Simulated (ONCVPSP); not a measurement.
**Pseudopotential generation for Zn: ONCV, PBEsol**

Do these settings give a usable potential? It is generated, then checked for transferability, scattering, ghosts and hardness.

Program: ONCVPSP 4.0.1. Reference atom: PBEsol, scalar-relativistic, spherical and spin-unpolarised. All values are calculated.

## (1) The atom and the settings

Typed settings, in words:

- element: zinc (Zn, Z = 30)
- type: optimised norm-conserving Vanderbilt (ONCV)
- frozen core: [Ne]
- valence charge: 20
- reference configuration: 3s2 3p6 3d10 4s2
- partial waves: 3s+4s: rc 1.10 bohr, ncon 4, nbas 8, qcut 10.6 1/bohr, 2 projectors; 3p: rc 0.84 bohr, ncon 4, nbas 9, qcut 12.3 1/bohr, 3 projectors, debl 0.9 Ha; 3d: rc 1.18 bohr, ncon 4, nbas 9, qcut 12.9 1/bohr, 1 projector
- local potential: polynomial inside 0.84 bohr (lpopt 5, dvloc0 0 Ha)
- core correction: polynomial model core, fcfact 0.75

The outer shells as boxes (Hund's rule for the drawing; the calculation is spin-unpolarised):

```
[Ne] core
3s [↑↓]
3p [↑↓][↑↓][↑↓]
3d [↑↓][↑↓][↑↓][↑↓][↑↓]
4s [↑↓]
```

The nodes and maxima of the atom's own shells, from an earlier all-electron run, set the scale for the radii.

All-electron outer shells of the reference configuration (PBEsol, scalar-relativistic, ld1.x):

| shell | level (eV) | outermost node (bohr) | outermost maximum (bohr) |
| --- | --- | --- | --- |
| 2p | -1003.46 | – | 0.15 |
| 3s | -128.92 | 0.28 | 0.59 |
| 3p | -83.26 | 0.25 | 0.59 |
| 3d | -10.17 | – | 0.56 |
| 4s | -6.00 | 0.85 | 2.09 |
| 4p | -1.07 | 0.92 | 3.04 |

## (2) Generating the potential

The input, Zn.dat:

```
# ATOM AND REFERENCE CONFIGURATION
# atsym  z   nc   nv     iexc    psfile
  Zn 30.00    3    4  -116133      upf
#
#   n    l    f
    1    0    2.00
    2    0    2.00
    2    1    6.00
    3    0    2.00
    3    1    6.00
    3    2   10.00
    4    0    2.00
#
# PSEUDOPOTENTIAL AND OPTIMIZATION
# lmax
    2
#
#   l,   rc,      ep,       ncon, nbas, qcut
    0    1.10    0.00    4    8   10.60
    1    0.84    0.00    4    9   12.30
    2    1.18    0.00    4    9   12.90
#
# LOCAL POTENTIAL
# lloc, lpopt,  rc(5),   dvloc0
    4    5    0.84    0.00
#
# VANDERBILT-KLEINMAN-BYLANDER PROJECTORs
# l, nproj, debl
    0    2    2.90
    1    3    0.90
    2    1    3.40
#
# MODEL CORE CHARGE
# icmod, fcfact, rcfact
    1    0.75    0.00
#
# LOG DERIVATIVE ANALYSIS
# epsh1, epsh2, depsh
   -6.00    5.00    0.04
#
# OUTPUT GRID
# rlmax, drl
    6.00    0.01
#
# TEST CONFIGURATIONS
# ncnf
    4
# nvcnf
#   n    l    f
    4
    3    0    2.00
    3    1    6.00
    3    2   10.00
    4    0    1.00
#
    4
    3    0    2.00
    3    1    6.00
    3    2   10.00
    4    0    0.00
#
    4
    3    0    2.00
    3    1    6.00
    3    2    9.00
    4    0    0.00
#
    4
    3    0    2.00
    3    1    6.00
    3    2    8.00
    4    0    0.00
#
```

Started as:

```console
$ oncvpsp.x < Zn.dat > Zn.out
```

What the program wrote to Zn.out (without the consistency checks and plot data):

```text
ONCVPSP  (Optimized Norm-Conservinng Vanderbilt PSeudopotential)
scalar-relativistic version 4.0.1

#   n    l    f        energy (Ha)
    1    0    2.00    -3.4975222E+02
    2    0    2.00    -4.2529183E+01
    2    1    6.00    -3.6876660E+01
    3    0    2.00    -4.7378355E+00
    3    1    6.00    -3.0596018E+00
    3    2   10.00    -3.7369768E-01
    4    0    2.00    -2.2043144E-01

Reference configufation results
  iterations    29
  all-electron total energy (Ha)   -1.79460084D+03

Begin loop to  construct optimized pseudo wave functions
and semi-local pseudopoentials for all angular momenta

Calculating optimized projector #   1

 for l=   0

    Fraction of norm inside rc  0.934575
    Optimizing pswf for qcut=  10.61 a_B^-1,  ecut=  56.24 Ha
    Residual kinetic energy error=  1.14D-05 Ha

    Energy error per electron        Cutoff
         Ha          eV             Ha
         0.01000     0.27211       30.20
         0.00100     0.02721       41.46
         0.00010     0.00272       49.25
         0.00001     0.00027       58.95

Calculating optimized projector #   2

 for l=   0

    Fraction of norm inside rc  0.032679
    Optimizing pswf for qcut=  10.61 a_B^-1,  ecut=  56.24 Ha
    Residual kinetic energy error=  6.27D-06 Ha

    Energy error per electron        Cutoff
         Ha          eV             Ha
         0.01000     0.27211       10.86
         0.00100     0.02721       34.96
         0.00010     0.00272       46.02
         0.00001     0.00027       54.41

WARNING wellstate: negative energy specified for n= 4 l=  1
WARNING scattering state with energy  0.25000000
WARNING will be used for the first projector

   Wellstate for l =  1  n =  4
     eigenvalue =   0.2500
     asymptotic potential =   0.7500
     half-point radius =  3.1592

   Wellstate for l =  1  n =  5
     eigenvalue =   1.1500
     asymptotic potential =   1.6500
     half-point radius =  3.8812

Calculating optimized projector #   1

 for l=   1

    Fraction of norm inside rc  0.718677
    Optimizing pswf for qcut=  12.30 a_B^-1,  ecut=  75.59 Ha
    Residual kinetic energy error=  2.98D-05 Ha

    Energy error per electron        Cutoff
         Ha          eV             Ha
         0.01000     0.27211       38.69
         0.00100     0.02721       47.67
         0.00010     0.00272       55.68
         0.00001     0.00027      242.65

Calculating optimized projector #   2

 for l=   1

    Fraction of norm inside rc  0.035378
    Optimizing pswf for qcut=  12.30 a_B^-1,  ecut=  75.59 Ha
    Residual kinetic energy error=  4.90D-06 Ha

    Energy error per electron        Cutoff
         Ha          eV             Ha
         0.01000     0.27211       28.50
         0.00100     0.02721       39.63
         0.00010     0.00272       48.46
         0.00001     0.00027       58.16

Calculating optimized projector #   3

 for l=   1

    Fraction of norm inside rc  0.025381
    Optimizing pswf for qcut=  12.30 a_B^-1,  ecut=  75.59 Ha
    Residual kinetic energy error=  5.08D-06 Ha

    Energy error per electron        Cutoff
         Ha          eV             Ha
         0.01000     0.27211       28.00
         0.00100     0.02721       39.24
         0.00010     0.00272       48.16
         0.00001     0.00027       58.25

Calculating optimized projector #   1

 for l=   2

    Fraction of norm inside rc  0.768476
    Optimizing pswf for qcut=  12.91 a_B^-1,  ecut=  83.33 Ha
    Residual kinetic energy error=  1.38D-05 Ha

    Energy error per electron        Cutoff
         Ha          eV             Ha
         0.01000     0.27211       59.34
         0.00100     0.02721       69.07
         0.00010     0.00272       76.68
         0.00001     0.00027       93.96

Construct Vanderbilt / Kleinmman-Bylander projectors

B matrix Hermiticity error, ll=   0
   1   2    5.5975E-04

  Orthonormal projector coefficients  1.6226E+01  2.7751E+00

B matrix Hermiticity error, ll=   1
   1   2    4.5781E-04
   1   3   -5.1962E-04
   2   3    3.1536E-05

  Orthonormal projector coefficients  2.1859E+01 -4.4731E+00  2.8592E+00

Model core correction analysis
  based on d2Exc/dn_idn_j

d2excae - all-electron derivatives

   -4.302331D-02   -3.999609D-02   -2.915906D-02   -1.266649D-03
   -4.005543D-02   -3.842144D-02   -2.828583D-02   -1.161127D-03
   -2.944194D-02   -2.854687D-02   -2.411541D-02   -8.747700D-04
   -1.507974D-03   -1.451100D-03   -1.195622D-03   -7.950104D-05

d2excps - pseudofunction derivatives with no core correction

   -5.077831D-02   -4.228235D-02   -3.092104D-02   -1.881703D-03
   -4.234259D-02   -4.016726D-02   -3.103891D-02   -1.342145D-03
   -3.120384D-02   -3.129985D-02   -2.567594D-02   -8.485237D-04
   -2.123255D-03   -1.632022D-03   -1.169413D-03   -1.167759D-04

rms 2nd derivative error    2.478327E-03

Polynomial model core charge

d2excps - pseudofunction derivatives with core correction

   -3.907827D-02   -3.785986D-02   -2.963988D-02   -1.186455D-03
   -3.791900D-02   -3.755477D-02   -3.008959D-02   -1.086316D-03
   -2.992249D-02   -3.035049D-02   -2.528351D-02   -7.751782D-04
   -1.427674D-03   -1.376179D-03   -1.096064D-03   -7.549288D-05

rms 2nd derivative error    1.453861E-03

Pseudoatom total energy -223.149786

Diagnostic tests using Vanderbilt-Kleinman-Bylander pseudopotentials
  1 or more projectors used as specified by nproj input data

   l    rcore       rmatch      e in        delta e   norm test  slope test

   0   1.1058621   1.1394384  -4.7378355   0.0000097   1.0002537   1.0002406
   0   1.1058621   1.1394384  -0.2204314   0.0000090   1.0000662   1.0000535

   1   0.8448738   0.8705260  -3.0596018  -0.0001143   1.0002430   1.0002813
   1   0.8448738   0.8705260   0.2500000  -0.0001476   1.0005561   1.0005561
   1   0.8448738   0.8705260   1.1500000  -0.0001675   1.0006187   1.0006187

   2   1.1810785   1.2169386  -0.3736977  -0.0000058   0.9999972   1.0000112

 Testing for bound ghosts
   n   l    E NL Schr. Eq   E Basis Diag.   E Cutoff

   1   0       -4.737826       -4.737822    215.81
   2   0       -0.220422        0.018610    215.81

   2   1       -3.059716       -3.058153    700.38

   3   2       -0.373703       -0.368775    247.07

 Testing for highly-localized positive-energy ghosts
       l    <radius>/rc     E Basis Diag.   E Cutoff

Test configuration 0

   n   l     f        eae           eps        diff
   1   0  2.0000 -349.75222059
   2   0  2.0000  -42.52918286
   2   1  6.0000  -36.87665973
   3   0  2.0000   -4.73783554   -4.73782587    9.67D-06
   3   1  6.0000   -3.05960177   -3.05971602   -1.14D-04
   3   2 10.0000   -0.37369768   -0.37370346   -5.78D-06
   4   0  2.0000   -0.22043144   -0.22042240    9.04D-06

    Total energies and differences
      AE_ref= -1.79460084D+03  AE_tst= -1.79460084D+03  dif=  0.00D+00
      PS_ref= -2.23149786D+02  PS_tst= -2.23149786D+02  dif=  2.70D-12
      PSP excitation error= -2.70D-12

Test configuration 1

   n   l     f        eae           eps        diff
   1   0  2.0000 -350.10909878
   2   0  2.0000  -42.87852933
   2   1  6.0000  -37.22663779
   3   0  2.0000   -5.09328912   -5.09324516    4.40D-05
   3   1  6.0000   -3.41559161   -3.41548751    1.04D-04
   3   2 10.0000   -0.72736627   -0.72756915   -2.03D-04
   4   0  1.0000   -0.51395943   -0.51386196    9.75D-05

    Total energies and differences
      AE_ref= -1.79460084D+03  AE_tst= -1.79423701D+03  dif=  3.64D-01
      PS_ref= -2.23149786D+02  PS_tst= -2.22785968D+02  dif=  3.64D-01
      PSP excitation error=  9.17D-06

Test configuration 2

   n   l     f        eae           eps        diff
   1   0  2.0000 -350.52298413
   2   0  2.0000  -43.28058947
   2   1  6.0000  -37.62968109
   3   0  2.0000   -5.50350710   -5.50367867   -1.72D-04
   3   1  6.0000   -3.82627288   -3.82602330    2.50D-04
   3   2 10.0000   -1.13319042   -1.13377777   -5.87D-04

    Total energies and differences
      AE_ref= -1.79460084D+03  AE_tst= -1.79356270D+03  dif=  1.04D+00
      PS_ref= -2.23149786D+02  PS_tst= -2.22111768D+02  dif=  1.04D+00
      PSP excitation error=  1.22D-04

Test configuration 3

   n   l     f        eae           eps        diff
   1   0  2.0000 -351.31403572
   2   0  2.0000  -44.09095770
   2   1  6.0000  -38.43814232
   3   0  2.0000   -6.27376670   -6.27845382   -4.69D-03
   3   1  6.0000   -4.58887715   -4.59230028   -3.42D-03
   3   2  9.0000   -1.86279921   -1.86346934   -6.70D-04

    Total energies and differences
      AE_ref= -1.79460084D+03  AE_tst= -1.79207401D+03  dif=  2.53D+00
      PS_ref= -2.23149786D+02  PS_tst= -2.20622130D+02  dif=  2.53D+00
      PSP excitation error= -8.33D-04

Test configuration 4

   n   l     f        eae           eps        diff
   1   0  2.0000 -352.23149602
   2   0  2.0000  -45.03381277
   2   1  6.0000  -39.37890420
   3   0  2.0000   -7.14462274   -7.15399153   -9.37D-03
   3   1  6.0000   -5.45017329   -5.45646771   -6.29D-03
   3   2  8.0000   -2.69418860   -2.69081744    3.37D-03

    Total energies and differences
      AE_ref= -1.79460084D+03  AE_tst= -1.78980358D+03  dif=  4.80D+00
      PS_ref= -2.23149786D+02  PS_tst= -2.18352354D+02  dif=  4.80D+00
      PSP excitation error= -1.80D-04
```

Run time: 6.9 s. Hardware: 1 thread of Intel Xeon Platinum 8488C, shared host.

The projector energies used in the p channel were -3.060, 0.250, 1.150 Ha; the program set a typed value aside.

All-electron and pseudo partial waves u(r) = r·R(r), from the program's wave files:

| r (bohr) | 3s AE | 3s PS |
| --- | --- | --- |
| 0.059 | 0.0889 | 0.1731 |
| 0.118 | -0.6005 | 0.3449 |
| 0.177 | -0.6888 | 0.5136 |
| 0.236 | -0.3398 | 0.6761 |
| 0.295 | 0.1539 | 0.8280 |
| 0.354 | 0.6157 | 0.9636 |
| 0.413 | 0.9696 | 1.0770 |
| 0.472 | 1.2004 | 1.1630 |
| 0.531 | 1.3200 | 1.2170 |
| 0.590 | 1.3533 | 1.2375 |
| 0.649 | 1.3243 | 1.2250 |
| 0.708 | 1.2548 | 1.1829 |
| 0.767 | 1.1612 | 1.1164 |
| 0.826 | 1.0557 | 1.0319 |
| 0.885 | 0.9467 | 0.9365 |
| 0.944 | 0.8399 | 0.8366 |
| 1.003 | 0.7388 | 0.7381 |
| 1.062 | 0.6454 | 0.6452 |
| 1.121 | 0.5606 | 0.5604 |
| 1.180 | 0.4846 | 0.4844 |
| 1.239 | 0.4172 | 0.4171 |
| 1.298 | 0.3581 | 0.3580 |
| 1.357 | 0.3064 | 0.3064 |
| 1.416 | 0.2616 | 0.2615 |
| 1.475 | 0.2228 | 0.2228 |
| 1.534 | 0.1895 | 0.1894 |

Densities times 4π (e/bohr³); a dash where the program caps the true core:

| r (bohr) | pseudo valence | true core | model core |
| --- | --- | --- | --- |
| 0.059 | 20.43 | – | 1027 |
| 0.177 | 37.96 | – | 704.2 |
| 0.295 | 67.95 | 186 | 182.4 |
| 0.413 | 89.56 | 22.1 | 22.1 |
| 0.531 | 85.07 | 2.379 | 2.379 |
| 0.649 | 61.4 | 0.2494 | 0.2494 |
| 0.767 | 36.72 | 0.02608 | 0.02608 |
| 0.885 | 20.2 | 0.00272 | 0.00272 |
| 1.003 | 11.22 | 0.0002899 | 0.0002899 |
| 1.121 | 6.555 | 3.126e-05 | 3.126e-05 |
| 1.239 | 4.01 | 3.399e-06 | 3.399e-06 |
| 1.357 | 2.566 | 3.396e-07 | 3.396e-07 |
| 1.475 | 1.719 | 4.268e-08 | 4.268e-08 |

## (3) The configuration tests of the same run

The tests as a table, with energies relative to 3s2 3p6 3d10 4s2.

| valence configuration | charge | ΔE all-electron (eV) | error AE − PS (meV) |
| --- | --- | --- | --- |
| 3s2 3p6 3d10 4s1 | +1 | 9.900 | +0.2 |
| 3s2 3p6 3d10 4s0 | +2 | 28.249 | +3.3 |
| 3s2 3p6 3d9 4s0 | +3 | 68.758 | -23 |
| 3s2 3p6 3d8 4s0 | +4 | 130.540 | -4.9 |

## (4) Does it scatter like the atom?

Taken from the files of the generation run. The phase is arctan(r·R′/R) of the radial function R, unwrapped, with energies in Ha. A pole is an energy at which the radial function vanishes at the test radius. The pseudo phase is shifted by a multiple of π to meet the all-electron one at the reference energy. Levels narrower than the energy grid can be missing from the poles. The last column is the largest difference on the grid between −0.5 and +0.5 Ha.

| channel | radius (bohr) | reference (Ha) | poles AE | poles PS | window around the reference with phases within 0.05 rad (Ha) | largest difference near zero (rad) |
| --- | --- | --- | --- | --- | --- | --- |
| s | 1.12 | -0.22 | -3.77 | -3.77 | the whole range | 0.000 |
| p | 0.86 | -3.06 | 1.22 | 1.22 | the whole range | 0.000 |
| d | 1.20 | -0.37 | 0.65 | 0.68 | below 2.3 | 0.006 |

Phases (rad) along the scan:

| E (Ha) | d AE | d PS | p AE | p PS |
| --- | --- | --- | --- | --- |
| -5.96 | 1.250 | 1.252 | 0.038 | 0.038 |
| -5.40 | 1.227 | 1.229 | -0.274 | -0.274 |
| -4.84 | 1.199 | 1.201 | -0.571 | -0.571 |
| -4.28 | 1.162 | 1.165 | -0.815 | -0.815 |
| -3.72 | 1.113 | 1.117 | -0.999 | -0.999 |
| -3.16 | 1.042 | 1.048 | -1.136 | -1.136 |
| -2.60 | 0.930 | 0.939 | -1.239 | -1.239 |
| -2.04 | 0.727 | 0.740 | -1.318 | -1.318 |
| -1.48 | 0.288 | 0.305 | -1.381 | -1.381 |
| -0.92 | -0.529 | -0.522 | -1.433 | -1.433 |
| -0.36 | -1.147 | -1.147 | -1.476 | -1.476 |
| 0.20 | -1.436 | -1.433 | -1.513 | -1.513 |
| 0.76 | -1.599 | -1.589 | -1.546 | -1.546 |
| 1.32 | -1.716 | -1.698 | -1.576 | -1.576 |
| 1.88 | -1.821 | -1.789 | -1.603 | -1.603 |
| 2.44 | -1.936 | -1.881 | -1.629 | -1.629 |
| 3.00 | -2.084 | -1.986 | -1.654 | -1.654 |
| 3.56 | -2.304 | -2.121 | -1.678 | -1.678 |
| 4.12 | -2.662 | -2.313 | -1.702 | -1.702 |
| 4.68 | -3.187 | -2.604 | -1.727 | -1.727 |

## (5) Plane-wave cutoff and ghosts

From the same output: the cutoffs (Ha) at which the residual kinetic energy of the hardest occupied pseudo-wave falls to 1 and 0.1 mHa per electron are 69 Ha and 77 Ha.

The program's own ghost test: no bound ghost flagged; no localised positive-energy state flagged.

Cutoff (Ha) at which the first wave of each channel reaches a given error (Ha per electron):

| error | s | p | d |
| --- | --- | --- | --- |
| 1.0e-02 | 30.2 | 38.7 | 59.3 |
| 3.2e-03 | 36.8 | 43.3 | 64.6 |
| 1.0e-03 | 41.5 | 47.7 | 69.1 |
| 3.2e-04 | 45.6 | 51.7 | 73.1 |
| 1.0e-04 | 49.3 | 55.7 | 76.7 |
| 3.2e-05 | 52.7 | 73.2 | 81.1 |
| 1.0e-05 | 59.0 | 242.6 | 94.0 |

## (6) Summary of results

```
                                                quantity                         value
  cutoffs for 1 and 0.1 mHa per electron, occupied waves               69 Ha and 77 Ha
                                            bound ghosts                    none found
                                          GHOST(+) flags            none at low energy
                            largest test error (AE − PS)  -23 meV, for 3s2 3p6 3d9 4s0
largest phase difference near zero energy, channels read                     0.006 rad
 rms error of d²Exc/dn², without and with the model core             2.48 and 1.45 mHa
                 projector energies reset by the program    p: -3.060, 0.250, 1.150 Ha
```

In words: The worst unpolarised test, 3s2 3p6 3d9 4s0, is off by 23 meV on 68.8 eV; by total energies transferability rates as good. It counts as very hard, with 69 Ha needed at the looser tolerance. At the looser tolerance the 3d wave is the slowest; 3p needs 48 Ha. It is free of bound ghosts as far as tested. Near zero energy the phases of the channels with partial waves agree within 0.006 rad.
